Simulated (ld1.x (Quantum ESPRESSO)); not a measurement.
# Pseudopotential generation for iron: PAW, PBE

Task: generate the file, and judge it by its errors in other configurations, its logarithmic derivatives, its ghosts and its cutoff.

Program: ld1.x (Quantum ESPRESSO) 7.5. Reference atom: PBE, scalar-relativistic, spherical and spin-unpolarised. All values are calculated.

### 1 The design

Typed settings, in words:

| Item | Value |
| --- | --- |
| element | iron (Fe, Z = 26) |
| type | PAW |
| frozen core | [Ne] |
| valence charge | 16 |
| reference configuration | 3s2 3p6 3d6 4s2 4p0 |
| partial waves | 3s (bound): rcut 1.10, rcutus 1.25 bohr; 4s (bound): rcut 1.10, rcutus 1.25 bohr; 3p (bound): rcut 1.50, rcutus 1.75 bohr; 4p (bound, empty): rcut 1.50, rcutus 1.75 bohr; 3d (bound): rcut 0.70, rcutus 0.85 bohr; 3d channel at 0.9 Ry: rcut 0.70, rcutus 0.85 bohr |
| local potential | all-electron potential smoothed inside 1.15 bohr (lloc = -1) |
| core correction | Bessel-smoothed model core inside 0.80 bohr |
| augmentation charge | BESSEL, radius 0.50 bohr |

### 2 The generation run

Contents of Fe.in:

```
 &input
   title='Fe', zed=26., rel=1, dft='PBE', iswitch=3,
   config='[Ar] 3d6 4s2 4p0',
   nld=3, rlderiv=1.90, eminld=-9.0, emaxld=5.0, deld=0.04
 /
 &inputp
   pseudotype=3, lpaw=.true., tm=.true., lloc=-1, rcloc=1.15,
   nlcc=.true., new_core_ps=.true., rcore=0.80,
   which_augfun='BESSEL', rmatch_augfun=0.50,
   file_pseudopw='Fe.UPF', file_wfcaegen='ae.wfc', file_wfcncgen='nc.wfc', file_beta='beta', file_chi='chi', file_wfcusgen='us.wfc'
 /
6
3S  1  0   2.00   0.00  1.10  1.25  0.0
4S  2  0   2.00   0.00  1.10  1.25  0.0
3P  2  1   6.00   0.00  1.50  1.75  0.0
4P  3  1   0.00   0.00  1.50  1.75  0.0
3D  3  2   6.00   0.00  0.70  0.85  0.0
3D  3  2   0.00   0.90  0.70  0.85  0.0
 &test
   configts(1)='3s2 3p6 3d6 4s2 4p0'
 /
```

The run is started by

```sh
$ ld1.x < Fe.in > Fe.out
```

What the program wrote to Fe.out (without the banner and most projector matrices):

```text
     Program LD1 v.7.5
     --------------------------- All-electron run ----------------------------

     Fe
     scalar relativistic calculation

     atomic number is 26.00
     dft =PBE   lsd =0 sic =0 latt =0  beta=0.20 tr2=1.0E-14
     Exchange-correlation= PBE
                           (   1   4   3   4   0   0   0)
     mesh =1191 r(mesh) = 101.18024 a.u. xmin = -7.00 dx = 0.01250
     1 Ry =  13.60569312 eV, c = 137.03599908

     n l     nl                  e(Ry)          e(Ha)          e(eV)
     1 0     1S 1( 2.00)      -514.4115      -257.2057     -6998.9247
     2 0     2S 1( 2.00)       -60.2488       -30.1244      -819.7264
     2 1     2P 1( 6.00)       -51.3354       -25.6677      -698.4539
     3 0     3S 1( 2.00)        -6.9102        -3.4551       -94.0175
     3 1     3P 1( 6.00)        -4.4131        -2.2065       -60.0427
     3 2     3D 1( 6.00)        -0.5516        -0.2758        -7.5048
     4 0     4S 1( 2.00)        -0.3889        -0.1945        -5.2918
     4 1     4P 1( 0.00)        -0.0974        -0.0487        -1.3253

     final scf error:  5.6E-15 reached in  30 iterations

     Etot =   -2544.902313 Ry,   -1272.451157 Ha,  -34625.159902 eV

     Ekin =    2575.339029 Ry,    1287.669514 Ha,   35039.272513 eV
     Encl =   -6085.383349 Ry,   -3042.691675 Ha,  -82795.858387 eV
     Eh   =    1076.231767 Ry,     538.115884 Ha,   14642.879154 eV
     Exc  =    -111.089760 Ry,     -55.544880 Ha,   -1511.453182 eV

     normalization and overlap integrals

     s(1S/1S) =  1.000000  <r> =   0.0585  <r2> =    0.0046  r(max) =   0.0385
     s(2S/2S) =  1.000000  <r> =   0.2669  <r2> =    0.0841  r(max) =   0.2213
     s(2P/2P) =  1.000000  <r> =   0.2355  <r2> =    0.0682  r(max) =   0.1790
     s(3S/3S) =  1.000000  <r> =   0.8106  <r2> =    0.7587  r(max) =   0.6990
     s(3P/3P) =  1.000000  <r> =   0.8577  <r2> =    0.8683  r(max) =   0.7167
     s(3D/3D) =  1.000000  <r> =   1.1409  <r2> =    1.7649  r(max) =   0.7078
     s(4S/4S) =  1.000000  <r> =   2.9886  <r2> =   10.4166  r(max) =   2.4095
     s(4P/4P) =  1.000000  <r> =   4.4716  <r2> =   24.1571  r(max) =   3.3348

     ------------------------ End of All-electron run ------------------------

     --------------------- Generating PAW atomic setup --------------------

      Generating local potential from pseudized AE potential:
      Matching radius rcloc =   1.1500

      Local pseudo, rcloc= 1.152 Estimated cut-off energy=    18.70 Ry

      Computing core charge for nlcc:

       r > 0.80 : true rho core
      Core charge pseudized with two Bessel functions
      Integrated core pseudo-charge :   0.45
      Wfc-us  3S rcutus= 1.242  Estimated cut-off energy=    34.42 Ry
      Wfc-us  4S rcutus= 1.242  Estimated cut-off energy=    68.60 Ry
      Wfc-us  3P rcutus= 1.763  Estimated cut-off energy=    28.04 Ry
      Wfc-us  4P rcutus= 1.763  Estimated cut-off energy=    53.21 Ry
      Wfc-us  3D rcutus= 0.854  Estimated cut-off energy=   153.84 Ry
      Wfc-us  3D rcutus= 0.854  Estimated cut-off energy=   158.12 Ry

     Required augmentation: BESSEL   radius:    0.500000
     Suggested rho cutoff for augmentation: 389.24 Ry

     Estimated PAW energy = -328.605852 Ryd

     The PAW screened D coefficients
     8.54348     3.11930     0.00000     0.00000     0.00000     0.00000
     3.11930     0.98319     0.00000     0.00000     0.00000     0.00000
     0.00000     0.00000    -3.10905     0.68639     0.00000     0.00000
     0.00000     0.00000     0.68639     0.18486     0.00000     0.00000
     0.00000     0.00000     0.00000     0.00000    -3.10810    -2.47340
     0.00000     0.00000     0.00000     0.00000    -2.47340    -1.96428

     The PAW descreened D coefficients (US)
    -1.92712    -1.72486     0.00000     0.00000     0.00000     0.00000
    -1.72486    -0.95620     0.00000     0.00000     0.00000     0.00000
     0.00000     0.00000    20.82296    -3.92198     0.00000     0.00000
     0.00000     0.00000    -3.92198    -5.79586     0.00000     0.00000
     0.00000     0.00000     0.00000     0.00000     0.11146     0.22159
     0.00000     0.00000     0.00000     0.00000     0.22159     0.29291

     ------------------- End of pseudopotential generation -------------------

     [... the all-electron block is printed once more ...]


     Computing logarithmic derivative in   1.88829
     Computing logarithmic derivative in   1.88829
     Computing the partial wave expansion
     R is outside the sphere for l=    0 j= 0.00
     R is outside the sphere for l=    0 j= 0.00
     R is outside the sphere for l=    1 j= 0.00
     R is outside the sphere for l=    1 j= 0.00
     R is outside the sphere for l=    2 j= 0.00
     R is outside the sphere for l=    2 j= 0.00

     ---------------------- Testing the pseudopotential ----------------------

     Fe
     scalar relativistic calculation

     atomic number is 26.00   valence charge is 16.00
     dft = SLA  PW   PBX  PBC   lsd =0 sic =0 latt =0  beta=0.20 tr2=1.0E-14
     mesh =1191 r(mesh) = 101.18024 xmin = -7.00 dx = 0.01250

     n l     nl             e AE (Ry)        e PS (Ry)    De AE-PS (Ry)
     1 0     3S   1( 2.00)       -6.91016       -6.91013       -0.00003
     2 1     3P   1( 6.00)       -4.41305       -4.41298       -0.00008
     3 2     3D   1( 6.00)       -0.55159       -0.55156       -0.00003
     2 0     4S   1( 2.00)       -0.38894       -0.38893       -0.00001
     3 1     4P   1( 0.00)       -0.09741       -0.09742        0.00001

     eps = 6.6E-15  iter = 14

     Etot =   -2544.902313 Ry,   -1272.451157 Ha,  -34625.159902 eV
     Etotps =  -328.605780 Ry,    -164.302890 Ha,   -4470.909400 eV

     Ekin =     280.103485 Ry,     140.051742 Ha,    3811.002057 eV
     Encl =    -708.450639 Ry,    -354.225320 Ha,   -9638.961989 eV
     Ehrt =     210.831366 Ry,     105.415683 Ha,    2868.506862 eV
     Ecxc =    -111.089991 Ry,     -55.544996 Ha,   -1511.456331 eV
     (Ecc =      -0.642354 Ry,      -0.321177 Ha,      -8.739666 eV)

     ---------------------- End of pseudopotential test ----------------------
```

Run time: 1.7 s. Hardware: 1 thread, shared host. This counts the later configuration tests of the new file too.

Partial waves on a coarse radial grid (AE all-electron, PS pseudo):

| r (bohr) | 4s AE | 4s PS |
| --- | --- | --- |
| 0.088 | 0.0337 | -0.1423 |
| 0.175 | 0.1638 | -0.2676 |
| 0.262 | 0.0926 | -0.3648 |
| 0.350 | -0.0527 | -0.4261 |
| 0.438 | -0.1790 | -0.4467 |
| 0.525 | -0.2521 | -0.4293 |
| 0.612 | -0.2717 | -0.3807 |
| 0.700 | -0.2477 | -0.3087 |
| 0.788 | -0.1931 | -0.2231 |
| 0.875 | -0.1210 | -0.1330 |
| 0.962 | -0.0400 | -0.0432 |
| 1.050 | 0.0445 | 0.0443 |
| 1.138 | 0.1270 | 0.1271 |
| 1.225 | 0.2039 | 0.2039 |
| 1.312 | 0.2745 | 0.2745 |
| 1.400 | 0.3387 | 0.3387 |
| 1.487 | 0.3949 | 0.3949 |
| 1.575 | 0.4445 | 0.4445 |
| 1.662 | 0.4864 | 0.4864 |
| 1.750 | 0.5222 | 0.5222 |
| 1.838 | 0.5518 | 0.5518 |
| 1.925 | 0.5756 | 0.5756 |
| 2.012 | 0.5942 | 0.5942 |
| 2.100 | 0.6086 | 0.6086 |
| 2.188 | 0.6187 | 0.6187 |
| 2.275 | 0.6250 | 0.6250 |

### 3 Transferability test

Contents of Fe.test.in:

```
 &input
   title='Fe', zed=26., rel=1, dft='PBE', iswitch=2,
   config='[Ar] 3d6 4s2 4p0'
 /
 &test
   file_pseudo='Fe.UPF', nconf=8,
   configts(1)='3s2 3p6 3d6 4s2 4p0',
   configts(2)='3s2 3p6 3d6 4s1 4p0',
   configts(3)='3s2 3p6 3d6 4s0 4p0',
   configts(4)='3s2 3p6 3d5 4s0 4p0',
   configts(5)='3s2 3p6 3d6 4s1 4p1',
   configts(6)='3s2 3p5 3d6 4s2 4p0',
   configts(7)='3s2 3p6 3d6 4s0 4p1',
   configts(8)='3s2 3p6 3d6 4s1.5 4p0'
 /
```

The run is started by

```sh
$ ld1.x < Fe.test.in > Fe.test.out
```

Fe.test.out, the pseudopotential blocks, each with the warnings that came before it:

```text
     ---------------------- Testing the pseudopotential ----------------------

     Fe
     scalar relativistic calculation

     atomic number is 26.00   valence charge is 16.00
     dft =SLA  PW   PBX  PBC   lsd =0 sic =0 latt =0  beta=0.20 tr2=1.0E-14
     mesh =1191 r(mesh) = 101.18024 xmin = -7.00 dx = 0.01250

     n l     nl             e AE (Ry)        e PS (Ry)    De AE-PS (Ry)
     1 0     3S   1( 2.00)       -6.91016       -6.91013       -0.00003
     2 1     3P   1( 6.00)       -4.41305       -4.41298       -0.00008
     3 2     3D   1( 6.00)       -0.55159       -0.55156       -0.00003
     2 0     4S   1( 2.00)       -0.38894       -0.38893       -0.00001
     3 1     4P   1( 0.00)       -0.09741       -0.09742        0.00001

     eps = 3.6E-15  iter = 13

     Etot =   -2544.902313 Ry,   -1272.451157 Ha,  -34625.159902 eV
     Etotps =  -328.605780 Ry,    -164.302890 Ha,   -4470.909395 eV

     Ekin =     280.103484 Ry,     140.051742 Ha,    3811.002046 eV
     Encl =    -708.450638 Ry,    -354.225319 Ha,   -9638.961973 eV
     Ehrt =     210.831366 Ry,     105.415683 Ha,    2868.506862 eV
     Ecxc =    -111.089991 Ry,     -55.544996 Ha,   -1511.456330 eV
     (Ecc =      -0.642354 Ry,      -0.321177 Ha,      -8.739666 eV)

     ---------------------- End of pseudopotential test ----------------------

     ---------------------- Testing the pseudopotential ----------------------

     Fe
     [...]
     n l     nl             e AE (Ry)        e PS (Ry)    De AE-PS (Ry)
     1 0     3S   1( 2.00)       -7.53679       -7.53451       -0.00228
     2 1     3P   1( 6.00)       -5.04068       -5.04046       -0.00021
     3 2     3D   1( 6.00)       -1.17273       -1.17154       -0.00119
     2 0     4S   1( 1.00)       -0.90612       -0.90621        0.00009
     3 1     4P   1( 0.00)       -0.53939       -0.54043        0.00104

     eps = 1.2E-15  iter = 18

     Etot =   -2544.260749 Ry,   -1272.130374 Ha,  -34616.430970 eV
     Etotps =  -327.964072 Ry,    -163.982036 Ha,   -4462.178512 eV
     dEtot_ae =       0.641565 Ry
     dEtot_ps =       0.641708 Ry,   Delta E=      -0.000143 Ry

     [...]
     ---------------------- End of pseudopotential test ----------------------

     ---------------------- Testing the pseudopotential ----------------------

     Fe
     [...]
     n l     nl             e AE (Ry)        e PS (Ry)    De AE-PS (Ry)
     1 0     3S   1( 2.00)       -8.26651       -8.26227       -0.00424
     2 1     3P   1( 6.00)       -5.77068       -5.77012       -0.00056
     3 2     3D   1( 6.00)       -1.89018       -1.88782       -0.00237
     2 0     4S   1( 0.00)       -1.48462       -1.48465        0.00003
     3 1     4P   1( 0.00)       -1.05088       -1.05965        0.00877  !

     eps = 3.6E-15  iter = 18

     Etot =   -2543.069838 Ry,   -1271.534919 Ha,  -34600.227810 eV
     Etotps =  -326.772951 Ry,    -163.386476 Ha,   -4445.972496 eV
     dEtot_ae =       1.832475 Ry
     dEtot_ps =       1.832828 Ry,   Delta E=      -0.000353 Ry

     [...]
     ---------------------- End of pseudopotential test ----------------------

     ---------------------- Testing the pseudopotential ----------------------

     Fe
     [...]
     n l     nl             e AE (Ry)        e PS (Ry)    De AE-PS (Ry)
     1 0     3S   1( 2.00)       -9.64074       -9.68103        0.04030  !
     2 1     3P   1( 6.00)       -7.12652       -7.14357        0.01705  !
     3 2     3D   1( 5.00)       -3.17627       -3.20558        0.02930  !
     2 0     4S   1( 0.00)       -2.30054       -2.30317        0.00263
     3 1     4P   1( 0.00)       -1.77381       -1.88327        0.10947  !

     eps = 8.5E-15  iter = 17

     Etot =   -2540.554477 Ry,   -1270.277238 Ha,  -34566.004573 eV
     Etotps =  -324.247644 Ry,    -162.123822 Ha,   -4411.613944 eV
     dEtot_ae =       4.347837 Ry
     dEtot_ps =       4.358135 Ry,   Delta E=      -0.010299 Ry

     [...]
     ---------------------- End of pseudopotential test ----------------------

     ---------------------- Testing the pseudopotential ----------------------

     Fe
     [...]
     n l     nl             e AE (Ry)        e PS (Ry)    De AE-PS (Ry)
     1 0     3S   1( 2.00)       -7.03813       -7.02446       -0.01367  !
     2 1     3P   1( 6.00)       -4.54137       -4.52420       -0.01717  !
     3 2     3D   1( 6.00)       -0.67538       -0.66387       -0.01151  !
     2 0     4S   1( 1.00)       -0.46745       -0.46495       -0.00250
     3 1     4P   1( 1.00)       -0.15585       -0.15599        0.00014

     eps = 8.9E-15  iter = 31

     Etot =   -2544.600603 Ry,   -1272.300302 Ha,  -34621.054926 eV
     Etotps =  -328.304652 Ry,    -164.152326 Ha,   -4466.812345 eV
     dEtot_ae =       0.301710 Ry
     dEtot_ps =       0.301128 Ry,   Delta E=       0.000583 Ry

     [...]
     ---------------------- End of pseudopotential test ----------------------

     Warning: n=2, l=1 expected 0 nodes, found 1
     ---------------------- Testing the pseudopotential ----------------------

     Fe
     [...]
     n l     nl             e AE (Ry)        e PS (Ry)    De AE-PS (Ry)
     1 0     3S   1( 2.00)       -8.09543       -8.10995        0.01451  !
     2 1     3P   1( 5.00)       -5.58243       -5.57163       -0.01081  !
     3 2     3D   1( 6.00)       -1.64301       -1.64767        0.00466
     2 0     4S   1( 2.00)       -1.04118       -1.04207        0.00089
     3 1     4P   1( 0.00)       -0.62827       -0.70051        0.07224  !

     eps = 3.8E-15  iter = 26

     Etot =   -2539.928009 Ry,   -1269.964004 Ha,  -34557.481041 eV
     Etotps =  -323.634830 Ry,    -161.817415 Ha,   -4403.276186 eV
     dEtot_ae =       4.974305 Ry
     dEtot_ps =       4.970949 Ry,   Delta E=       0.003355 Ry

     [...]
     ---------------------- End of pseudopotential test ----------------------

     ---------------------- Testing the pseudopotential ----------------------

     Fe
     [...]
     n l     nl             e AE (Ry)        e PS (Ry)    De AE-PS (Ry)
     1 0     3S   1( 2.00)       -7.64621       -7.60856       -0.03766  !
     2 1     3P   1( 6.00)       -5.15004       -5.09975       -0.05029  !
     3 2     3D   1( 6.00)       -1.27677       -1.24327       -0.03350  !
     2 0     4S   1( 0.00)       -0.97030       -0.96028       -0.01002  !
     3 1     4P   1( 1.00)       -0.59405       -0.59802        0.00397

     eps = 8.1E-15  iter = 22

     Etot =   -2543.889274 Ry,   -1271.944637 Ha,  -34611.376803 eV
     Etotps =  -327.598980 Ry,    -163.799490 Ha,   -4457.211187 eV
     dEtot_ae =       1.013039 Ry
     dEtot_ps =       1.006800 Ry,   Delta E=       0.006239 Ry

     [...]
     ---------------------- End of pseudopotential test ----------------------

     ---------------------- Testing the pseudopotential ----------------------

     Fe
     [...]
     n l     nl             e AE (Ry)        e PS (Ry)    De AE-PS (Ry)
     1 0     3S   1( 2.00)       -7.20920       -7.20808       -0.00112
     2 1     3P   1( 6.00)       -4.71262       -4.71250       -0.00012
     3 2     3D   1( 6.00)       -0.84863       -0.84806       -0.00057
     2 0     4S   1( 1.50)       -0.63870       -0.63875        0.00005
     3 1     4P   1( 0.00)       -0.30701       -0.30710        0.00009

     eps = 4.5E-15  iter = 16

     Etot =   -2544.646255 Ry,   -1272.323128 Ha,  -34621.676053 eV
     Etotps =  -328.349668 Ry,    -164.174834 Ha,   -4467.424823 eV
     dEtot_ae =       0.256058 Ry
     dEtot_ps =       0.256111 Ry,   Delta E=      -0.000053 Ry

     [...]
     ---------------------- End of pseudopotential test ----------------------
```

The tests as a table, with energies relative to 3s2 3p6 3d6 4s2 4p0. A star marks tests that logged a warning.

```csv
valence configuration,charge,ΔE all-electron (eV),error AE − PS (meV)
3s2 3p6 3d6 4s1 4p0,+1,8.729,-1.9
3s2 3p6 3d6 4s0 4p0,+2,24.932,-4.8
3s2 3p6 3d5 4s0 4p0,+3,59.155,-140
3s2 3p6 3d6 4s1 4p1,0,4.105,+7.9
3s2 3p5 3d6 4s2 4p0 *,+1,67.679,+46
3s2 3p6 3d6 4s0 4p1,+1,13.783,+85
3s2 3p6 3d6 4s1.5 4p0,+0.5,3.484,-0.7
```

### 4 Does it scatter like the atom?

Taken from the files of the generation run. The phase is arctan(r·u′/u) with u = r·R, unwrapped, with energies in Ry. A pole is an energy at which the radial function vanishes at the test radius. The pseudo phase is shifted by a multiple of π to meet the all-electron one at the reference energy. Levels narrower than the energy grid can be missing from the poles. Left out: p, where the overlap operator is not positive , so their phases aren't trusted. The last column is the largest difference on the grid between −1 and +1 Ry.

| channel | radius (bohr) | reference (Ry) | poles AE | poles PS | window around the reference with phases within 0.05 rad (Ry) | largest difference near zero (rad) |
| --- | --- | --- | --- | --- | --- | --- |
| s | 1.89 | -0.39 | -6.80 | -6.80 | the whole range | 0.000 |
| d | 1.89 | -0.55 | -0.02 | -0.02 | the whole range | 0.000 |

Phases (rad) along the scan:

| E (Ry) | s AE | s PS | d AE | d PS |
| --- | --- | --- | --- | --- |
| -9.00 | 1.362 | 1.362 | 1.396 | 1.396 |
| -8.52 | 1.349 | 1.349 | 1.391 | 1.391 |
| -8.04 | 1.328 | 1.329 | 1.386 | 1.386 |
| -7.56 | 1.283 | 1.283 | 1.380 | 1.380 |
| -7.08 | 0.784 | 0.784 | 1.374 | 1.374 |
| -6.60 | -1.680 | -1.680 | 1.367 | 1.367 |
| -6.12 | -1.750 | -1.750 | 1.359 | 1.359 |
| -5.64 | -1.779 | -1.779 | 1.350 | 1.350 |
| -5.16 | -1.801 | -1.801 | 1.339 | 1.339 |
| -4.68 | -1.821 | -1.821 | 1.327 | 1.327 |
| -4.20 | -1.841 | -1.841 | 1.313 | 1.313 |
| -3.72 | -1.865 | -1.865 | 1.295 | 1.295 |
| -3.24 | -1.892 | -1.892 | 1.273 | 1.273 |
| -2.76 | -1.926 | -1.925 | 1.243 | 1.243 |
| -2.28 | -1.968 | -1.968 | 1.198 | 1.198 |
| -1.80 | -2.025 | -2.024 | 1.122 | 1.122 |
| -1.32 | -2.103 | -2.103 | 0.946 | 0.946 |
| -0.84 | -2.221 | -2.221 | 0.142 | 0.142 |
| -0.36 | -2.409 | -2.409 | -1.325 | -1.325 |
| 0.12 | -2.726 | -2.726 | -1.627 | -1.627 |
| 0.60 | -3.214 | -3.214 | -1.747 | -1.747 |
| 1.08 | -3.723 | -3.722 | -1.830 | -1.830 |
| 1.56 | -4.069 | -4.069 | -1.909 | -1.909 |
| 2.04 | -4.275 | -4.275 | -2.004 | -2.004 |
| 2.52 | -4.402 | -4.402 | -2.135 | -2.136 |
| 3.00 | -4.487 | -4.487 | -2.346 | -2.347 |
| 3.48 | -4.548 | -4.547 | -2.718 | -2.719 |
| 3.96 | -4.594 | -4.593 | -3.295 | -3.296 |
| 4.44 | -4.630 | -4.629 | -3.830 | -3.831 |
| 4.92 | -4.660 | -4.659 | -4.149 | -4.149 |

### 5 Plane-wave convergence, by spherical Bessel functions

This step uses the generator's waves and projectors in a separate script. Basis: spherical Bessel functions vanishing at 20 bohr, q² up to the cutoff; potential fixed at the reference.

No cutoffs are read. The overlap operator is not positive in p (lowest eigenvalue -7.526), so the test is not defined there. The ghost test is not conclusive.

### 6 Results

```
                                                quantity                              value
                                                 cutoffs                     not determined
                                            bound ghosts                     not determined
                            largest test error (AE − PS)  -140 meV, for 3s2 3p6 3d5 4s0 4p0
largest phase difference near zero energy, channels read                          0.000 rad
         lowest eigenvalue of the overlap (Bessel basis)                         -7.526 (p)
```

What this shows: The overlap operator is not positive definite in p, so a plane-wave run would break down once the basis is large enough. The worst unpolarised test, 3s2 3p6 3d5 4s0 4p0, is off by 140 meV on 59.2 eV; by total energies transferability rates as fair for so large an energy. That test lies far up in energy; among those under 40 eV, nearer to bonding, the largest error is 85 meV. No cutoffs are read. Ghosts could not be judged. Near zero energy the phases of the channels with partial waves that could be evaluated agree within 0.001 rad. All of this concerns the isolated atom, not yet a solid.
